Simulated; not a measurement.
**P + HF (PHF) (quartet): an exchange reaction of three atoms**

Aim: map the energy of P + HF (the system P + FH), spin multiplicity 4 over two coordinates, and find its wells, ridges and stiffness.

Program: an electronic-structure code. Level of theory: UKS BHLYP-D4/aug-cc-pVTZ. These are calculated values, not measurements.

**1. The part P (quartet) alone**

Input file input.yaml:

```yaml
crystal:
  periodic: [false, false, false]
  atoms:
    - { symbol: P, position_ang: [0.0, 0.0, 0.0] }
magnetization:
  spin_polarized: true
  initial_magnetization: 3
basis:
  gaussian: { orbitals: aug-cc-pVTZ }
hamiltonian:
  xc: { name: BHLYP }
```

On the command line:

```bash
dft run input.yaml --threads 1 --pin off --max-ram 2560MiB --backend cpu --events-out ev --progress --plain --runs-dir out
```

Log:

```text
Warning: RAYON_NUM_THREADS=1 ignored (pool sized by the plan → 1); use --threads N
Engine: dft, aarch64-unknown-linux-gnu
Functional definition: BHLYP
  parameter a = 0.5
  exchange = (1 - a)*b88_x + a*exact_x
  correlation = lyp_c
403 factors; their error is unknown
mean field evaluation 1: about -9286.4337 eV, gradient 2.9e0 eV
mean field evaluation 2: about -9286.4795 eV, gradient 9.4e-1 eV
mean field evaluation 4: about -9286.4827 eV, gradient 1.9e-2 eV
mean field evaluation 8: about -9286.5559 eV, gradient 2.5e-4 eV
mean field -9286.55590307 eV, -341.2746347840 hartree, gradient 2.5e-5 eV, S^2 3.750579; 0 other end points of the search recorded, 0 dependent functions left out
reference -9286.55602036 eV, -341.2746390945 hartree; 9, 6 occupied and 41, 44 virtual orbitals, 403 factors
Total energy: -9286.55602036 eV, -341.2746390945 hartree
```

Run time: 1.1 s. Hardware: 1 thread of Arm Neoverse V1, shared host; peak memory 0.082 GiB.

**2. Reference: HF by itself**

Input file input.yaml:

```yaml
crystal:
  periodic: [false, false, false]
  atoms:
    - { symbol: H, position_ang: [0.0, 0.0, 0.0] }
    - { symbol: F, position_ang: [0.91, 0.0, 0.0] }
basis:
  gaussian: { orbitals: aug-cc-pVTZ }
hamiltonian:
  xc: { name: BHLYP }
  dispersion: d4
output:
  forces: true
relax:
  f_tol: 0.003
  max_steps: 120
```

On the command line:

```bash
dft run input.yaml --threads 1 --pin off --max-ram 2560MiB --backend cpu --events-out ev --progress --plain --runs-dir out
```

Log (excerpt; [...] marks lines left out):

```text
Warning: RAYON_NUM_THREADS=1 ignored (pool sized by the plan → 1); use --threads N
[...]
[... 1 set-up line as earlier in the session ...]
[...]
278 factors; their error is unknown
[...]
mean field -2733.33915100 eV, -100.4483610754 hartree, gradient 1.5e-5 eV, S^2 0.000000; 0 other end points of the search recorded, 0 dependent functions left out
[...]
reference -2733.33926060 eV, -100.4483651033 hartree; 5, 5 occupied and 64, 64 virtual orbitals, 278 factors
relax step   1: F+E_penalty+E_count = -2733.34087519 eV  Δ(F+E_penalty+E_count) = +0.000e0 eV  max|allowed force component| = 1.004e-1 eV/Å  Δτ_max = 0.0000 Å  (24 SCF iters, accepted)
[...]
relax step   2: F+E_penalty+E_count = -2733.34095118 eV  Δ(F+E_penalty+E_count) = -7.599e-5 eV  max|allowed force component| = 1.730e-2 eV/Å  Δτ_max = 0.0006 Å  (29 SCF iters, accepted)
[...]
relax step   3: F+E_penalty+E_count = -2733.34095352 eV  Δ(F+E_penalty+E_count) = -2.339e-6 eV  max|allowed force component| = 6.780e-5 eV/Å  Δτ_max = 0.0001 Å  (28 SCF iters, accepted)
278 factors; their error is unknown
[...]
mean field -2733.33922874 eV, -100.4483639323 hartree, gradient 8.5e-6 eV, S^2 0.000000; 1 other end points of the search recorded, 0 dependent functions left out
[...]
reference -2733.33933837 eV, -100.4483679610 hartree; 5, 5 occupied and 64, 64 virtual orbitals, 278 factors
Total energy: -2733.34106315 eV, -100.4484313455 hartree
Atom 0 at    -0.000781     0.000000     0.000000 Å, force    -0.000068     0.000000    -0.000000 eV/Å
Atom 1 at     0.910781    -0.000000    -0.000000 Å, force     0.000068    -0.000000     0.000000 eV/Å
Dipole moment:    -0.385267    -0.000000     0.000000 e Å
```

It took 1.8 s on 1 thread of Arm Neoverse V1, shared host; peak memory 0.09 GiB.

Energy and force along the way:

| step | energy from step 1 (eV) | largest force component (eV/Å) |
| --- | --- | --- |
| 1 | 0.0000 | 0.1004 |
| 2 | -0.0001 | 0.0173 |
| 3 | -0.0001 | 0.0001 |

The bond:

| bond | before (Å) | after (Å) | change (Å) |
| --- | --- | --- | --- |
| H1–F2 | 0.910 | 0.912 | +0.002 |

**3. Plan of the scan**

First coordinate, distance P1–H2: 15 values from 1.104 to 2.704 Å. Second coordinate, distance H2–F3: 15 values from 0.728 to 2.328 Å.

Nothing else is relaxed (the angle P1–H2–F3 is fixed at 120 degrees). Energies count from P far from the relaxed HF (each part in its own basis). Points are written as (first, second).

Of the runs on the grid, 3 are shown in the steps below; the others differ only in the two coordinates.

**4. The run at (2.704 Å, 0.944 Å)**

Input file input.yaml:

```yaml
crystal:
  periodic: [false, false, false]
  atoms:
    - { symbol: P, position_ang: [-2.704, 0.0, 0.0] }
    - { symbol: H, position_ang: [0.0, 0.0, 0.0] }
    - { symbol: F, position_ang: [0.472, 0.817528, 0.0] }
magnetization:
  spin_polarized: true
  initial_magnetization: 3
basis:
  gaussian: { orbitals: aug-cc-pVTZ }
hamiltonian:
  xc: { name: BHLYP }
  dispersion: d4
output:
  forces: true
```

On the command line:

```bash
dft run input.yaml --threads 1 --pin off --max-ram 2560MiB --backend cpu --events-out ev --progress --plain --runs-dir out
```

Log (excerpt; [...] marks lines left out):

```text
Warning: RAYON_NUM_THREADS=1 ignored (pool sized by the plan → 1); use --threads N
[...]
[... 1 set-up line as earlier in the session ...]
[...]
681 factors; their error is unknown
[...]
mean field -12019.85719396 eV, -441.7216045262 hartree, gradient 1.3e-5 eV, S^2 3.750685; 0 other end points of the search recorded, 0 dependent functions left out
[...]
reference -12019.85735111 eV, -441.7216103014 hartree; 14, 11 occupied and 105, 108 virtual orbitals, 681 factors
Total energy: -12019.87765512 eV, -441.7223564598 hartree
Atom 0 at    -2.704000     0.000000     0.000000 Å, force    -0.088215    -0.029444     0.000000 eV/Å
Atom 1 at     0.000000     0.000000     0.000000 Å, force     0.851166     1.519589     0.000000 eV/Å
Atom 2 at     0.472000     0.817528     0.000000 Å, force    -0.762950    -1.490145    -0.000000 eV/Å
Dipole moment:    -0.266092    -0.299887     0.000000 e Å
```

Wall time 3.4 s (1 thread of Arm Neoverse V1, shared host); peak memory 0.18 GiB.

On the map this point reads 1.9 kJ/mol.

**5. The run at (1.754 Å, 1.260 Å)**

Input file input.yaml:

```yaml
crystal:
  periodic: [false, false, false]
  atoms:
    - { symbol: P, position_ang: [-1.754, 0.0, 0.0] }
    - { symbol: H, position_ang: [0.0, 0.0, 0.0] }
    - { symbol: F, position_ang: [0.63, 1.091192, 0.0] }
magnetization:
  spin_polarized: true
  initial_magnetization: 3
basis:
  gaussian: { orbitals: aug-cc-pVTZ }
hamiltonian:
  xc: { name: BHLYP }
  dispersion: d4
output:
  forces: true
```

On the command line:

```bash
dft run input.yaml --threads 1 --pin off --max-ram 2560MiB --backend cpu --events-out ev --progress --plain --runs-dir out
```

Log (excerpt; [...] marks lines left out):

```text
Warning: RAYON_NUM_THREADS=1 ignored (pool sized by the plan → 1); use --threads N
[...]
[... 1 set-up line as earlier in the session ...]
[...]
681 factors; their error is unknown
[...]
mean field -12018.19007274 eV, -441.6603389512 hartree, gradient 7.2e-5 eV, S^2 3.764451; 0 other end points of the search recorded, 0 dependent functions left out
[...]
reference -12018.19021898 eV, -441.6603443257 hartree; 14, 11 occupied and 105, 108 virtual orbitals, 681 factors
Total energy: -12018.21603042 eV, -441.6612928787 hartree
Atom 0 at    -1.754000     0.000000     0.000000 Å, force    -0.236742    -0.294925     0.000000 eV/Å
Atom 1 at     0.000000     0.000000     0.000000 Å, force     1.713532     3.673916     0.000000 eV/Å
Atom 2 at     0.630000     1.091192     0.000000 Å, force    -1.476790    -3.378991    -0.000000 eV/Å
Dipole moment:    -0.479150    -0.349627    -0.000000 e Å
```

It took 3.6 s on 1 thread of Arm Neoverse V1, shared host; peak memory 0.18 GiB.

On the map this point reads 162 kJ/mol.

**6. Grid point (1.418 Å, 2.181 Å)**

Input file input.yaml:

```yaml
crystal:
  periodic: [false, false, false]
  atoms:
    - { symbol: P, position_ang: [-1.418, 0.0, 0.0] }
    - { symbol: H, position_ang: [0.0, 0.0, 0.0] }
    - { symbol: F, position_ang: [1.0905, 1.888801, 0.0] }
magnetization:
  spin_polarized: true
  initial_magnetization: 3
basis:
  gaussian: { orbitals: aug-cc-pVTZ }
hamiltonian:
  xc: { name: BHLYP }
  dispersion: d4
output:
  forces: true
```

On the command line:

```bash
dft run input.yaml --threads 1 --pin off --max-ram 2560MiB --backend cpu --events-out ev --progress --plain --runs-dir out
```

Log (excerpt; [...] marks lines left out):

```text
Warning: RAYON_NUM_THREADS=1 ignored (pool sized by the plan → 1); use --threads N
[...]
[... 1 set-up line as earlier in the session ...]
[...]
681 factors; their error is unknown
[...]
mean field -12017.46294849 eV, -441.6336176279 hartree, gradient 1.9e-7 eV, S^2 3.761947; 4 other end points of the search recorded, 0 dependent functions left out
[...]
reference -12017.46310304 eV, -441.6336233076 hartree; 14, 11 occupied and 105, 108 virtual orbitals, 681 factors
Total energy: -12017.48618077 eV, -441.6344713985 hartree
Atom 0 at    -1.418000     0.000000     0.000000 Å, force    -0.209487    -0.058750    -0.000000 eV/Å
Atom 1 at     0.000000     0.000000     0.000000 Å, force     0.206861     0.130597     0.000000 eV/Å
Atom 2 at     1.090500     1.888801     0.000000 Å, force     0.002626    -0.071846    -0.000000 eV/Å
Dipole moment:     0.017954    -0.045186     0.000000 e Å
```

Wall time 14 s (1 thread of Arm Neoverse V1, shared host); peak memory 0.25 GiB.

That is 233 kJ/mol from the zero.

**7. All points together**

150 points were computed, and 75 have no value (skipped by design, atoms too close, or no result). Energies in kJ/mol, from P far from the relaxed HF (each part in its own basis):

```tsv
distance H2–F3 (Å) ↓, distance P1–H2 (Å) →	1.104	1.156	1.231	1.320	1.418	1.524	1.636	1.754	1.877	2.005	2.137	2.273	2.413	2.557	2.704
2.328	412	347	285	246	233	242	265	299	338	379	417	448	471	–	501
2.181	414	–	285	–	233	–	–	–	–	–	409	–	462	–	492
2.037	417	350	287	–	232	238	260	291	328	365	399	427	449	465	477
1.897	421	–	288	–	230	–	255	–	–	–	383	–	430	–	–
1.761	426	358	291	247	228	–	247	273	303	333	361	384	402	416	427
1.629	435	–	294	–	225	–	236	–	282	–	329	–	364	–	–
1.501	446	373	299	247	220	213	219	233	251	269	285	–	310	319	326
1.378	463	–	307	–	214	–	–	–	–	–	228	–	–	–	252
1.260	490	408	320	252	208	181	168	162	161	–	164	166	169	171	173
1.148	533	–	345	–	206	–	–	–	–	–	101	–	98	–	–
1.042	599	499	386	290	216	160	120	–	72	58	48	42	39	37	36
0.944	695	–	454	–	248	–	–	–	–	–	22	–	7	–	2
0.855	826	702	556	424	316	–	165	116	80	55	38	–	19	14	12
0.780	–	–	–	–	–	–	254	–	156	–	106	–	84	–	76
0.728	1149	1008	840	–	552	446	364	302	257	225	204	–	179	174	170
```

The ⟨S²⟩ (ħ²) at each point:

| distance H2–F3 (Å) ↓, distance P1–H2 (Å) → | 1.104 | 1.156 | 1.231 | 1.320 | 1.418 | 1.524 | 1.636 | 1.754 | 1.877 | 2.005 | 2.137 | 2.273 | 2.413 | 2.557 | 2.704 |
| --- | --- | --- | --- | --- | --- | --- | --- | --- | --- | --- | --- | --- | --- | --- | --- |
| 2.328 | 3.76 | 3.76 | 3.76 | 3.76 | 3.76 | 3.76 | 3.76 | 3.77 | 3.78 | 3.82 | 3.94 | 4.09 | 4.24 | – | 4.45 |
| 2.181 | 3.76 | – | 3.76 | – | 3.76 | – | – | – | – | – | 3.94 | – | 4.22 | – | 4.41 |
| 2.037 | 3.76 | 3.76 | 3.76 | – | 3.76 | 3.76 | 3.77 | 3.77 | 3.79 | 3.84 | 3.94 | 4.06 | 4.18 | 4.28 | 4.35 |
| 1.897 | 3.76 | – | 3.76 | – | 3.76 | – | 3.77 | – | – | – | 3.93 | – | 4.12 | – | – |
| 1.761 | 3.76 | 3.76 | 3.76 | 3.76 | 3.76 | – | 3.77 | 3.79 | 3.81 | 3.85 | 3.92 | 3.98 | 4.05 | 4.11 | 4.16 |
| 1.629 | 3.76 | – | 3.76 | – | 3.76 | – | 3.78 | – | 3.81 | – | 3.88 | – | 3.95 | – | – |
| 1.501 | 3.76 | 3.76 | 3.76 | 3.76 | 3.77 | 3.77 | 3.78 | 3.79 | 3.80 | 3.81 | 3.82 | – | 3.84 | 3.84 | 3.84 |
| 1.378 | 3.76 | – | 3.76 | – | 3.76 | – | – | – | – | – | 3.78 | – | – | – | 3.76 |
| 1.260 | 3.76 | 3.76 | 3.76 | 3.76 | 3.76 | 3.76 | 3.76 | 3.76 | 3.76 | – | 3.76 | 3.76 | 3.75 | 3.75 | 3.75 |
| 1.148 | 3.76 | – | 3.76 | – | 3.76 | – | – | – | – | – | 3.75 | – | 3.75 | – | – |
| 1.042 | 3.76 | 3.76 | 3.76 | 3.76 | 3.76 | 3.75 | 3.75 | – | 3.75 | 3.75 | 3.75 | 3.75 | 3.75 | 3.75 | 3.75 |
| 0.944 | 3.75 | – | 3.75 | – | 3.75 | – | – | – | – | – | 3.75 | – | 3.75 | – | 3.75 |
| 0.855 | 3.75 | 3.75 | 3.75 | 3.75 | 3.75 | – | 3.75 | 3.75 | 3.75 | 3.75 | 3.75 | – | 3.75 | 3.75 | 3.75 |
| 0.780 | – | – | – | – | – | – | 3.75 | – | 3.75 | – | 3.75 | – | 3.75 | – | 3.75 |
| 0.728 | 3.75 | 3.75 | 3.75 | – | 3.75 | 3.75 | 3.75 | 3.75 | 3.75 | 3.75 | 3.75 | – | 3.75 | 3.75 | 3.75 |

**8. Summary of results**

| quantity | value |
| --- | --- |
| lowest point | (2.704 Å, 0.944 Å), 1.9 kJ/mol |
| highest computed point (blank points may lie higher) | (1.104 Å, 0.728 Å), 1148 kJ/mol above the lowest |
| ⟨S²⟩ (ħ²) | 3.75 at (2.704 Å, 0.728 Å) to 4.45 at (2.704 Å, 2.328 Å); 3.75 at the lowest point |
| time for the whole task | 19 min on 1 thread, shared host |

The lowest computed point is at (2.704 Å, 0.944 Å), 1.9 kJ/mol from P far from the relaxed HF (each part in its own basis). It lies at the edge of the scanned range, so the true minimum may lie outside. The highest computed point, (1.104 Å, 0.728 Å), lies 1148 kJ/mol above the lowest.
